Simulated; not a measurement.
# SnC2: lattice vibrations and screening, part 4 of 4

Aim: for SnC2, relax the cell, relax to small forces and stress, compute the phonons at Γ and, if it has a gap, its response to an electric field and read the electric field gradients at the nuclei.

DFT PBEsol, scalar-relativistic, plane waves, PAW. This is a trial structure built by rule; it need not be a known or stable form of this composition.

### 6 Linear response at Γ

The input, input.yaml:

```yaml
crystal:
  lattice:
    - [-1.6942753617, 2.1507594774, 2.8502768775]
    - [1.6942753617, -2.1507594774, 2.8502768775]
    - [1.6942753617, 2.1507594774, -2.8502768775]
  atoms:
    - { symbol: Sn, position: [0.0, 0.0, 0.0] }
    - { symbol: C, position: [0.3453356142, 0.5, 0.8453356142] }
    - { symbol: C, position: [0.6546643858, 0.5, 0.1546643858] }
basis:
  ecutwfc: 420
kpoints:
  mp_grid: { grid: [16, 16, 16] }
hamiltonian:
  xc: pbesol
scf:
  occupations: { method: fermi_dirac, width: 0.15 }
output:
  eigenvalues: true
phonons:
  method: dfpt
  eigenvectors: true
```

Output:

```text
Warning: RAYON_NUM_THREADS=1 ignored (pool sized by the plan → 1); use --threads N
zone centre: on kpoints.mp_grid the ground state, and the responses unless they are solved on pairs of k-points, stand on 621 of the mesh's 4096 k-points, reduced under 4 symmetry operations, with k and −k counted as one. Each operation leaves every solved displacement unchanged or reverses it
Engine: dft, aarch64-unknown-linux-gnu
Pseudopotentials: kind: paw
Pseudopotential: Sn, paw, valence charge 14, recommended cutoff 420 eV (normal), Sn.paw
Pseudopotential: C, paw, valence charge 4, recommended cutoff 420 eV (normal), C.paw
Functional definition: PBEsol
  exchange = pbesol_x
  correlation = pbesol_c
Crystal: 3 atoms, lattice volume = 41.545 Å³
Basis set: ecut = 420 eV, 827 PW (Γ), exchange–correlation on 54×54×54 points (8 copies of the dense FFT grid, shifted against one another)
Bands: 15, of which v1, the nominal top of the filled ones, is band 11 counted from 1 (10 counted from 0)
Symmetry: 8 space group operations
k-points: 621 of 4096 (irreducible under 4 space group operations, time reversal used)
Non-local potential: Sn, projectors of the file, l = 0: 2, l = 1: 2, l = 2: 2, l = 3: 2
Non-local potential: C, projectors of the file, l = 0: 2, l = 1: 2, l = 2: 1
PAW form: soft (Blöchl's): semilocal exchange-correlation on the pseudo side does not see the compensation charge
PAW frozen core: Sn, regenerated for the run's functional, and the local potential with it (the file was generated under x = pbe(κ = 0.804, μ = 0.2195149727645171), c = pbe(β = 0.06672455060314922))
PAW frozen core: C, regenerated for the run's functional, and the local potential with it (the file was generated under x = pbe(κ = 0.804, μ = 0.2195149727645171), c = pbe(β = 0.06672455060314922))
PAW one-centre angular grid: Sn, 590 points (default); XC on 64 Gauss nodes
PAW one-centre angular grid: C, 110 points (default); XC on 64 Gauss nodes
Initial density: superposition of atomic densities (neutral atoms: chi_scale 0, normalization atom), corrected by the library's trained network
Initial wavefunctions: pseudopotential atomic-orbital guess
Functional: x = pbesol(κ = 0.804, μ = 0.12345679012345678), c = pbesol(β = 0.046)
SCF iter   1: F=—  HF=-6439.571293 eV  |F-HF|=—  |Δ(HF+E_count)|=         —  Δρ=6.73e-3  dr2=1.57e-2  ethr=1.77e-3  ⟨swp⟩=5.2  Hψ=50329  notcnv=0
preconditioner: auto → Kerker (q_TF=auto, 2.454 Å⁻¹)  [metal: Δε(μ)=0.013 eV  Ē_g=17.412 eV  σ=0.150 eV  W_gap=0.02  n_scr=14 (ndim 8)  ℏωp=27.0 eV  f_vac=0.000  D(μ)=0.90/eV (n_scr^D=4)]
SCF iter   2: F=—  HF=-6439.566711 eV  |F-HF|=—  |Δ(HF+E_count)|=   4.58e-3  Δρ=3.55e-3  dr2=4.11e-3  ethr=7.15e-5  ⟨swp⟩=1.0  Hψ=14290  notcnv=0
SCF iter   3: F=—  HF=-6439.565948 eV  |F-HF|=—  |Δ(HF+E_count)|=   7.63e-4  Δρ=7.10e-4  dr2=1.16e-4  ethr=1.87e-5  ⟨swp⟩=2.0  Hψ=16157  notcnv=0
SCF iter   4: F=—  HF=-6439.565973 eV  |F-HF|=—  |Δ(HF+E_count)|=   2.57e-5  Δρ=2.71e-4  dr2=2.59e-5  ethr=5.26e-7  ⟨swp⟩=2.0  Hψ=16049  notcnv=0
SCF iter   5: F=—  HF=-6439.565957 eV  |F-HF|=—  |Δ(HF+E_count)|=   1.60e-5  Δρ=1.02e-4  dr2=4.05e-6  ethr=1.18e-7  ⟨swp⟩=2.1  Hψ=14005  notcnv=0
SCF iter   6: F=—  HF=-6439.565957 eV  |F-HF|=—  |Δ(HF+E_count)|=   1.44e-7  Δρ=3.26e-5  dr2=3.90e-7  ethr=1.84e-8  ⟨swp⟩=2.0  Hψ=15925  notcnv=0
SCF iter   7: F=—  HF=-6439.565958 eV  |F-HF|=—  |Δ(HF+E_count)|=   2.64e-7  Δρ=7.78e-6  dr2=2.24e-8  ethr=1.77e-9  ⟨swp⟩=2.1  Hψ=15591  notcnv=0
SCF iter   8: F=—  HF=-6439.565958 eV  |F-HF|=—  |Δ(HF+E_count)|=  7.42e-10  Δρ=9.32e-7  dr2=4.23e-10  ethr=1.02e-10  ⟨swp⟩=2.0  Hψ=15940  notcnv=0
SCF iter   9: F=—  HF=-6439.565958 eV  |F-HF|=—  |Δ(HF+E_count)|=  3.64e-11  Δρ=3.09e-7  dr2=4.39e-11  ethr=1.92e-12  ⟨swp⟩=2.0  Hψ=12443  notcnv=0
SCF iter  10: F=-6439.565958 eV  HF=-6439.565958 eV  |F-HF|=1.82e-12  |Δ(HF+E_count)|=  1.46e-11  Δρ=3.90e-8  dr2=6.14e-13  ethr=1.00e-12  ⟨swp⟩=6.4  Hψ=42652  notcnv=0
SCF 1 converged in 10 iterations: F = -6439.565958 eV  dr2 = 6.14e-13
DFPT response loops at Γ: preconditioner auto → Kerker (q_TF=auto, 2.454 Å⁻¹) (partly filled bands, converged f_vac=0.000); β = 1.00, the filter's whole step (`scf.mixing.beta` (0.50) is not read by the response loops under this deck's `scf.mixing.preconditioner`; to damp them name `kerker` or `kerker_dos`, under which they read `scf.mixing.beta`, and type it under 1.00, their step now; both keys bind the ground state too); Broyden in place of MSR1
SCF converged after 10 iterations
Free energy (F): -6439.565958 eV
Harris-Foulkes:  -6439.565958 eV  (|F-HF|=1.82e-12)
Internal energy: -6439.499166 eV  (E = F + TS)
E sigma→0 (E₀):  -6439.532562 eV
Entropy (-TS):   -0.066792 eV (-22.264 meV/atom)
Fermi energy:    10.614479 eV
--- Per-component energies (eV) ---
  E_band       = -72.086059
  E_kinetic    = 360.802900
  E_local      = -1043.149945  (includes V_loc(G=0)·N_el)
  E_nonlocal   = 25.795219
  E_hartree    = 584.521923
  E_xc         = -472.102633
  E_vxc        = -212.472399  (∫ρ·V_xc dr)
  E_paw        = -4258.173753  (= ΣΔE_a)
  E_vpaw       = -372.105706  (= ΣTr[D̂ρ^β])
  E_aug_tail   = 0.000014  (compensation charges beyond the density's cutoff)
  E_ewald      = -1637.519932
  E_core_change = 0.327041  (= ΣΔE_core)
  E_smearing   = -0.066792  (= −TS)
  E_closure    = 0.000000  (closes the sum)
  Σ components = -6439.565958   (vs F -6439.565958, Δ=0.00e0)
--- Band table (eV; the first three rows and the last of 621) ---
  k-point 0: bands = ["-11.5337", "-11.4238", "-11.3883", "-11.3269", "-11.3129", "-5.6377", "1.6765", "3.5678", "6.8161", "7.2266", "11.1220", "12.9067", "13.2867", "13.3676", "17.1458"]
  k-point 1: bands = ["-11.5293", "-11.4226", "-11.3897", "-11.3317", "-11.3098", "-5.5896", "1.5284", "3.7775", "6.7367", "7.1695", "11.0127", "12.5747", "13.1310", "13.5508", "17.2396"]
  k-point 2: bands = ["-11.5178", "-11.4198", "-11.3934", "-11.3458", "-11.3003", "-5.4468", "1.2304", "4.2196", "6.5615", "7.0021", "10.8429", "11.2056", "13.2802", "14.1263", "17.4566"]
  k-point 620: bands = ["-11.5991", "-11.3642", "-11.3609", "-11.3373", "-11.3106", "-4.2835", "1.6749", "2.2351", "3.0861", "5.9207", "11.7342", "14.0582", "14.5711", "15.3637", "16.0377"]
--- Phonons (Γ-DFPT): 6 representative perturbations + reference, on 621 of 4096 k-points (Σ response iterations 18) ---
  k mesh reduced under 4 symmetry operations, with k and −k counted as one. Each operation leaves every solved displacement unchanged or reverses it
  ASR residual: 2.224e-4 → 0.000e0 eV/Å²; symmetrization residual: 4.307e-7 eV/Å²
  ASR residual per site (eV/Å²): 6.71e-5 2.22e-4 2.22e-4
  Γ frequencies (cm⁻¹): 0.00 0.00 0.00 84.34 308.27 380.78 390.80 618.86 1431.10
  non-analytic LO–TO correction: not included (Born effective charges unavailable; polar crystals: no LO–TO splitting at Γ)
```

It took 4.1 min on 1 thread of an Arm CPU, shared host; peak memory 1.5 GiB.

The optical modes at Γ, the three translations left out (i: imaginary):

| cm⁻¹ | modes |
| --- | --- |
| 84 | 1 |
| 308 | 1 |
| 381 | 1 |
| 391 | 1 |
| 619 | 1 |
| 1431 | 1 |

Displacements in the lowest optical mode (84 cm⁻¹), eigenvector over the root of the mass, scaled so that the longest move is 1.

| atom | x | y | z |
| --- | --- | --- | --- |
| Sn1 | 0.00 | 0.00 | -0.20 |
| C2 | 0.00 | 0.00 | 1.00 |
| C3 | 0.00 | 0.00 | 1.00 |

Displacements in the highest mode (1431 cm⁻¹), eigenvector over the root of the mass, scaled so that the longest move is 1.

| atom | x | y | z |
| --- | --- | --- | --- |
| Sn1 | 0.00 | 0.00 | 0.00 |
| C2 | 0.00 | 1.00 | 0.00 |
| C3 | 0.00 | -1.00 | 0.00 |

### 7 Field gradients

Changes to input.yaml since step 6:

```diff
@@ -18,5 +18,11 @@
 output:
+  forces: true
+  stress: true
   eigenvalues: true
-phonons:
-  method: dfpt
-  eigenvectors: true
+  efg: {}
+checkpoint:
+  read: start.run
+  write: ck
+  compress: false
+  write_wavefunctions: false
+  write_every: 100000
```

Output:

```text
Warning: RAYON_NUM_THREADS=1 ignored (pool sized by the plan → 1); use --threads N
Sn: output.efg is read without spin–orbit coupling, which moves field gradients at and beside such atoms by some per cent and up to a factor of two; PAW files take it under magnetization.noncollinear and magnetization.spin_orbit
Engine: dft, aarch64-unknown-linux-gnu
Pseudopotentials: kind: paw
Pseudopotential: Sn, paw, valence charge 14, recommended cutoff 420 eV (normal), Sn.paw
Pseudopotential: C, paw, valence charge 4, recommended cutoff 420 eV (normal), C.paw
Functional definition: PBEsol
  exchange = pbesol_x
  correlation = pbesol_c
Crystal: 3 atoms, lattice volume = 41.545 Å³
Basis set: ecut = 420 eV, 827 PW (Γ), exchange–correlation on 54×54×54 points (8 copies of the dense FFT grid, shifted against one another)
Bands: 15, of which v1, the nominal top of the filled ones, is band 11 counted from 1 (10 counted from 0)
Symmetry: 8 space group operations
Space group: Immm (ITA 71), of the structure as read, at distance tolerance 3.5e-5 Å
k-points: 621 of 4096
Non-local potential: Sn, projectors of the file, l = 0: 2, l = 1: 2, l = 2: 2, l = 3: 2
Non-local potential: C, projectors of the file, l = 0: 2, l = 1: 2, l = 2: 1
PAW form: soft (Blöchl's): semilocal exchange-correlation on the pseudo side does not see the compensation charge
PAW frozen core: Sn, regenerated for the run's functional, and the local potential with it (the file was generated under x = pbe(κ = 0.804, μ = 0.2195149727645171), c = pbe(β = 0.06672455060314922))
PAW frozen core: C, regenerated for the run's functional, and the local potential with it (the file was generated under x = pbe(κ = 0.804, μ = 0.2195149727645171), c = pbe(β = 0.06672455060314922))
PAW one-centre angular grid: Sn, 590 points (default); XC on 64 Gauss nodes
PAW one-centre angular grid: C, 110 points (default); XC on 64 Gauss nodes
Initial density: read from a saved state, or passed on in memory by an earlier SCF of this step, an earlier step, the calling program or the single point that the run made first
Initial wavefunctions: pseudopotential atomic-orbital guess
Functional: x = pbesol(κ = 0.804, μ = 0.12345679012345678), c = pbesol(β = 0.046)
iter 1 solved again at ethr=2.21e-7 eV; its pass at ethr=3.10e-3 eV (dr2=4.87e-5 eV) is discarded
SCF iter   1: F=—  HF=-6439.565958 eV  |F-HF|=—  |Δ(HF+E_count)|=         —  Δρ=1.45e-6  dr2=6.11e-10  ethr=2.21e-7  ⟨swp⟩=2.4  Hψ=71673  notcnv=0
eigensolver tolerance schedule: the retry pair's looser diagonalisation over-reported the residual by 79725.09 of it (diagonalisation noise at an unbounded share of the residual, at the tolerance the schedule requests for it); recorded, not acted on — ethr = c·dr2/N_el stays at c = 1.0e-1
preconditioner: auto → Kerker (q_TF=auto, 2.454 Å⁻¹)  [metal: Δε(μ)=0.004 eV  Ē_g=17.448 eV  σ=0.150 eV  W_gap=0.01  n_scr=14 (ndim 8)  ℏωp=27.0 eV  f_vac=0.000  D(μ)=0.90/eV (n_scr^D=4)]
SCF iter   2: F=-6439.565958 eV  HF=-6439.565958 eV  |F-HF|=1.52e-10  |Δ(HF+E_count)|=   3.94e-8  Δρ=7.87e-7  dr2=1.74e-10  ethr=2.78e-12  ⟨swp⟩=7.0  Hψ=46811  notcnv=0
SCF 1 converged in 2 iterations: F = -6439.565958 eV  dr2 = 1.74e-10
SCF converged after 2 iterations
Free energy (F): -6439.565958 eV
Harris-Foulkes:  -6439.565958 eV  (|F-HF|=1.52e-10)
Internal energy: -6439.499166 eV  (E = F + TS)
E sigma→0 (E₀):  -6439.532562 eV
Entropy (-TS):   -0.066792 eV (-22.264 meV/atom)
Fermi energy:    10.614474 eV
--- Per-component energies (eV) ---
  E_band       = -72.086218
  E_kinetic    = 360.802941
  E_local      = -1043.150134  (includes V_loc(G=0)·N_el)
  E_nonlocal   = 25.795298
  E_hartree    = 584.522048
  E_xc         = -472.102630
  E_vxc        = -212.472396  (∫ρ·V_xc dr)
  E_paw        = -4258.173810  (= ΣΔE_a)
  E_vpaw       = -372.105819  (= ΣTr[D̂ρ^β])
  E_aug_tail   = 0.000014  (compensation charges beyond the density's cutoff)
  E_ewald      = -1637.519932
  E_core_change = 0.327041  (= ΣΔE_core)
  E_smearing   = -0.066792  (= −TS)
  E_closure    = 0.000000  (closes the sum)
  Σ components = -6439.565958   (vs F -6439.565958, Δ=0.00e0)
--- Forces (eV/Å), atoms counted from 1 ---
  atom   1  Sn     0.00000000    -0.00000000     0.00000000
  atom   2  C      0.00000000    -0.00015520     0.00000000
  atom   3  C     -0.00000000     0.00015520     0.00000000
  max |Σ_I F_I| component: 3.16e-29 eV/Å
--- Stress (GPa, compression-positive) ---
        0.001556       0.000000       0.000000
        0.000000      -0.001370      -0.000000
        0.000000      -0.000000      -0.005490
  P = ⅓ Tr σ = -0.0018 GPa (-0.018 kbar)
--- PAW observables at the nuclei: V_zz in 10²¹ V/m², potentials from the cell's mean, atoms counted from 1 ---
  atom   1  Sn V_zz =   +31.333201   η = 0.0234   by run symmetry: allowed
            electrostatic potential = -8172.908532 V   contact ρ = none
  atom   2  C  V_zz =    -3.682690   η = 0.5187   by run symmetry: allowed
            electrostatic potential = -417.923909 V   contact ρ = none
  atom   3  C  V_zz =    -3.682690   η = 0.5187   by run symmetry: allowed
            electrostatic potential = -417.923909 V   contact ρ = none
--- Band table (eV; the first three rows and the last of 621) ---
  k-point 0: bands = ["-11.5337", "-11.4239", "-11.3883", "-11.3269", "-11.3129", "-5.6377", "1.6765", "3.5678", "6.8161", "7.2266", "11.1220", "12.9067", "13.2867", "13.3676", "17.1458"]
  k-point 1: bands = ["-11.5294", "-11.4227", "-11.3897", "-11.3317", "-11.3098", "-5.5896", "1.5284", "3.7775", "6.7367", "7.1695", "11.0127", "12.5747", "13.1310", "13.5508", "17.2395"]
  k-point 2: bands = ["-11.5178", "-11.4198", "-11.3934", "-11.3458", "-11.3003", "-5.4468", "1.2304", "4.2196", "6.5615", "7.0021", "10.8429", "11.2056", "13.2802", "14.1263", "17.4566"]
  k-point 620: bands = ["-11.5991", "-11.3642", "-11.3609", "-11.3373", "-11.3106", "-4.2835", "1.6749", "2.2351", "3.0861", "5.9207", "11.7342", "14.0582", "14.5710", "15.3637", "16.0377"]
```

Run time: 15 s. Hardware: 1 thread of an Arm CPU, shared host; peak memory 0.6 GiB.

Field gradients at the distinct sites:

| atom | V_zz (10²¹ V/m²) | η |
| --- | --- | --- |
| Sn1 | 31.33 | 0.02 |
| C2 | -3.68 | 0.52 |

### 8 Results

This closing draws on all 4 parts. Changes of volume or cell count from the first structure of part 1.

| quantity | value |
| --- | --- |
| relaxed cell (conventional) | a = 3.389 Å, b = 4.302 Å, c = 5.701 Å, α = 90.00°, β = 90.00°, γ = 90.00° |
| space group (0.01 Å) | Immm (No. 71) |
| volume | 13.85 Å³/atom |
| formation energy (elements from runs with the same settings, not shown) | +1.21 eV/atom |
| optical modes at Γ | 84 to 1431 cm⁻¹ |
| largest V_zz, in size | 31.33 ×10²¹ V/m² at Sn |

The cell grew by 11.2 % in volume on relaxing. All optical modes at Γ are real, so no distortion that keeps the cell lowers the energy to second order; that says nothing of other wave vectors. The largest field gradient is at Sn1 (31.33 ×10²¹ V/m²); where the nucleus has a quadrupole moment, the product sets the coupling seen in NMR or NQR. η reaches 0.52, at a site without such an axis as would force it to zero. Spin-orbit coupling is left out, which matters for gradients at heavy nuclei. Where forces pass 15 eV/Å atoms stand far too close, the PAW spheres overlap strongly and those numbers are rough. In a metal such response values depend on mesh and smearing, which were not converged here.
